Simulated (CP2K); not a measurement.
# GFN0-xTB run of InNH3OF (SMILES [NH2][In]([OH])[F])

Aim: the energy change on altering one bond length of InNH3OF at GFN0-xTB, from 2 runs. 

The calculation is run with CP2K 2026.2.

4 further runs of the same task are left out: 1 that didn't finish, 3 set aside as unsound or not needed.

## Step 1: The structure to begin with

The species is InNH3OF (7 atoms), meant as a singlet with charge 0. SMILES: `[NH2][In]([OH])[F]`. Geometry: a GFN2-xTB relaxation, a rough one for these elements and not checked as a minimum. This is one conformer, not always the lowest.

Bond lengths: N1–In2 2.047 Å, In2–O3 1.937 Å, In2–F4 1.968 Å, N1–H5 1.016 Å, N1–H6 1.016 Å, O3–H7 0.959 Å. Angles: N1–In2–O3 129.6°, N1–In2–F4 121.2°, O3–In2–F4 109.1°, In2–N1–H5 108.7°, In2–N1–H6 108.1°, In2–O3–H7 109.9°, H5–N1–H6 107.8°.

## Step 2: The energy at GFN0-xTB

Input file run.inp:

```
&GLOBAL
  PROJECT_NAME run
  RUN_TYPE ENERGY
  PRINT_LEVEL MEDIUM
&END
&FORCE_EVAL
  METHOD QUICKSTEP
  &DFT
    &QS
      METHOD XTB
      EPS_DEFAULT 1.0E-10
      &XTB
        GFN_TYPE 0
        CHECK_ATOMIC_CHARGES F
      &END
    &END
    &POISSON
      PERIODIC NONE
      POISSON_SOLVER ANALYTIC
    &END
    &SCF
      SCF_GUESS ATOMIC
      EPS_SCF 1.0E-07
      MAX_SCF 150
      ADDED_MOS 8
      &DIAGONALIZATION
        ALGORITHM STANDARD
      &END
      &MIXING
        METHOD DIRECT_P_MIXING
        ALPHA 0.4
      &END
      &SMEAR ON
        METHOD FERMI_DIRAC
        ELECTRONIC_TEMPERATURE [K] 300
      &END
    &END
    &PRINT
      &MOMENTS
        PERIODIC F
        REFERENCE COM
        MAX_MOMENT 1
      &END
      &MO ON
        ENERGIES T
        OCCUPATION_NUMBERS T
        NDIGITS 6
        &EACH
          QS_SCF 0
        &END
        ADD_LAST NUMERIC
      &END
      &HIRSHFELD OFF
      &END
    &END
  &END
  &SUBSYS
    &CELL
      ABC 19.8 20 17.7
      PERIODIC NONE
    &END
    &COORD
      N      8.984185    11.446325     8.394145
      In     9.924055     9.663985     8.755955
      O     11.580415     9.310205     9.696625
      F      9.239495     7.978895     8.003375
      H      7.996135    11.267565     8.237085
      H      9.066985    12.021105     9.227955
      H     11.803865     8.379985     9.626655
    &END
  &END
&END
```

On the command line:

```sh
$ OMP_NUM_THREADS=1 cp2k.psmp -i run.inp > run.out 2>&1
```

The program printed (excerpt; [...] marks lines left out):

```text
CP2K| version string:                                       CP2K version 2026.2
[...]
 GLOBAL| Method name                                                        CP2K
[...]
 GLOBAL| Run type                                                         ENERGY
[...]
                             - Atoms:                                          7
[...]
                             - Spherical basis functions:                     27
[...]
 Number of electrons:                                                         24
[...]
  Fermi energy:                                                -0.34745754864089
[...]
 TB_DIPOLE| Moment [Debye]          0.31885374       0.58751403       1.46176704
 TB_DIPOLE| Derivative [a.u.]       0.00000000       0.00000000       0.00000000
[...]
 ENERGY| Total FORCE_EVAL ( QS ) energy [hartree]            -12.988657902902972
[...]
```

Wall time 0.33 s (1 thread of Arm Neoverse V1, shared host).

## Step 3: The distorted shape

Input file mol.inp:

```
&GLOBAL
   PROJECT_NAME mol
   RUN_TYPE ENERGY
   PRINT_LEVEL MEDIUM
&END GLOBAL

&FORCE_EVAL
   METHOD QS
   &DFT
      ! Quickstep
      &QS
         METHOD XTB
         EPS_DEFAULT 1.0E-10
         &XTB
            GFN_TYPE 0
            CHECK_ATOMIC_CHARGES F
         &END XTB
      &END QS
      &POISSON
         PERIODIC NONE
         POISSON_SOLVER ANALYTIC
      &END POISSON
      &SCF
         SCF_GUESS ATOMIC
         EPS_SCF 1.0E-07
         MAX_SCF 150
         ADDED_MOS 8
         &DIAGONALIZATION
            ALGORITHM STANDARD
         &END DIAGONALIZATION
         &MIXING
            METHOD DIRECT_P_MIXING
            ALPHA 0.4
         &END MIXING
         &SMEAR ON
            METHOD FERMI_DIRAC
            ELECTRONIC_TEMPERATURE [K] 300
         &END SMEAR
      &END SCF
      ! extra output
      &PRINT
         &MOMENTS
            PERIODIC F
            REFERENCE COM
            MAX_MOMENT 1
         &END MOMENTS
         &MO ON
            ENERGIES T
            OCCUPATION_NUMBERS T
            NDIGITS 6
            &EACH
               QS_SCF 0
            &END EACH
            ADD_LAST NUMERIC
         &END MO
         &HIRSHFELD OFF
         &END HIRSHFELD
      &END PRINT
   &END DFT
   &SUBSYS
      ! vacuum box
      &CELL
         ABC 19.8 20 17.7
         PERIODIC NONE
      &END CELL
      &COORD
         N      8.973008    11.446325     8.394145
         In     9.912878     9.663985     8.755955
         O     11.569238     9.310205     9.696625
         F      9.228318     7.978895     8.003375
         H      7.984958    11.267565     8.237085
         H      9.055808    12.021105     9.227955
         H     11.815042     8.286925     9.619655
      &END COORD
   &END SUBSYS
&END FORCE_EVAL
```

On the command line:

```sh
$ OMP_NUM_THREADS=1 cp2k.psmp -i mol.inp -o mol.out
```

The program printed (excerpt; [...] marks lines left out):

```text
CP2K| version string:                                       CP2K version 2026.2
[...]
 GLOBAL| Method name                                                        CP2K
[...]
 GLOBAL| Run type                                                         ENERGY
[...]
                             - Atoms:                                          7
[...]
                             - Spherical basis functions:                     27
[...]
 Number of electrons:                                                         24
[...]
  Fermi energy:                                                -0.34759512561068
[...]
 TB_DIPOLE| Moment [Debye]          0.39164923       0.56202581       1.49957879
 TB_DIPOLE| Derivative [a.u.]       0.00000000       0.00000000       0.00000000
[...]
 ENERGY| Total FORCE_EVAL ( QS ) energy [hartree]            -12.982528396147618
[...]
```

It took 0.29 s on 1 thread of Arm Neoverse V1, shared host.

## Step 4: What came out

Level: GFN0-xTB.

```
                                                         quantity         value
                                        first shape: total energy  -12.98866 Eh
           first shape: dipole moment (from atomic charges alone)        1.61 D
                                         first shape: HOMO energy     -11.84 eV
                                         first shape: LUMO energy      -8.56 eV
                                       first shape: HOMO–LUMO gap       3.28 eV
                                   first shape: dispersion energy  -2.84 kJ/mol
                                    distorted shape: total energy  -12.98253 Eh
       distorted shape: dipole moment (from atomic charges alone)        1.65 D
                                     distorted shape: HOMO energy     -11.85 eV
                                     distorted shape: LUMO energy      -8.56 eV
                                   distorted shape: HOMO–LUMO gap       3.29 eV
                               distorted shape: dispersion energy  -2.84 kJ/mol
energy change with the O3–H7 bond stretched from 0.959 to 1.055 Å      0.167 eV
```

With the O3–H7 bond stretched from 0.959 to 1.055 Å the energy rises by 0.17 eV (3.8 kcal/mol). The first shape isn't relaxed at this level, so the change isn't measured from a minimum. The dipole (first shape) comes from point charges on the atoms alone, without atomic dipoles, so it is partial. The dipole (distorted shape) comes from point charges on the atoms alone, without atomic dipoles, so it is partial.
